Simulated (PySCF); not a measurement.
# CaCl5GaH2O: the cost of one run

Computed with tblite 0.8.0 and PySCF 2.14.0; each step states its level. No surroundings beyond the atoms listed, unless a continuum is named. Atoms count from 0, parts from 1.

## (1) The system as given

10 atoms, charge 0, multiplicity 1; geometry: GFN2-xTB. Parts: 1 = atoms 0–2, `[OH][Ca+]`, charge 1; 2 = atoms 3–7, `[Cl][Ga-]([Cl])([Cl])[Cl]`, charge -1; 3 = atoms 8–9, `Cl`, charge 0. In the given geometry H9 has moved to O1 of another part (0.97 Å), so values for the parts refer to these atom groups.

## (2) Shielding tensors: PBE0/pcSseg-1

Job settings and geometry (Å):

```
{"job": {"kind": "nmr", "xc": "PBE0", "basis": "pcSseg-1", "pop": false, "iso": false}, "charge": 0, "multiplicity": 1, "parts": [{"atoms": "0-2", "charge": 1, "multiplicity": 1}, {"atoms": "3-7", "charge": -1, "multiplicity": 1}, {"atoms": "8-9", "charge": 0, "multiplicity": 1}]}
Ca     1.616910     1.785290    -0.450400
O      0.318260     0.126860     0.485500
H     -0.476450    -0.135440     0.968080
Cl     3.325300     3.336460     0.890610
Ga     1.592200     4.576590     0.391870
Cl     1.433280     4.127450    -1.744530
Cl    -0.020380     3.349070     1.164590
Cl     1.688380     6.572320     0.919410
Cl     2.310360    -0.290300    -1.567390
H      0.660340    -0.647670     0.003640
```

Level: GIAO PBE0/pcSseg-1 NMR shielding, non-relativistic, gas phase.

Run with:

```
OMP_NUM_THREADS=1 python cluster_run.py task.json out
```

The driver reads the jobs from task.json and runs them one after another.

**Question.** How long does this first job take on 1 thread of Arm Neoverse V2, shared host, and how much memory does it need?

About 39 s, with a peak of 0.98 GiB.
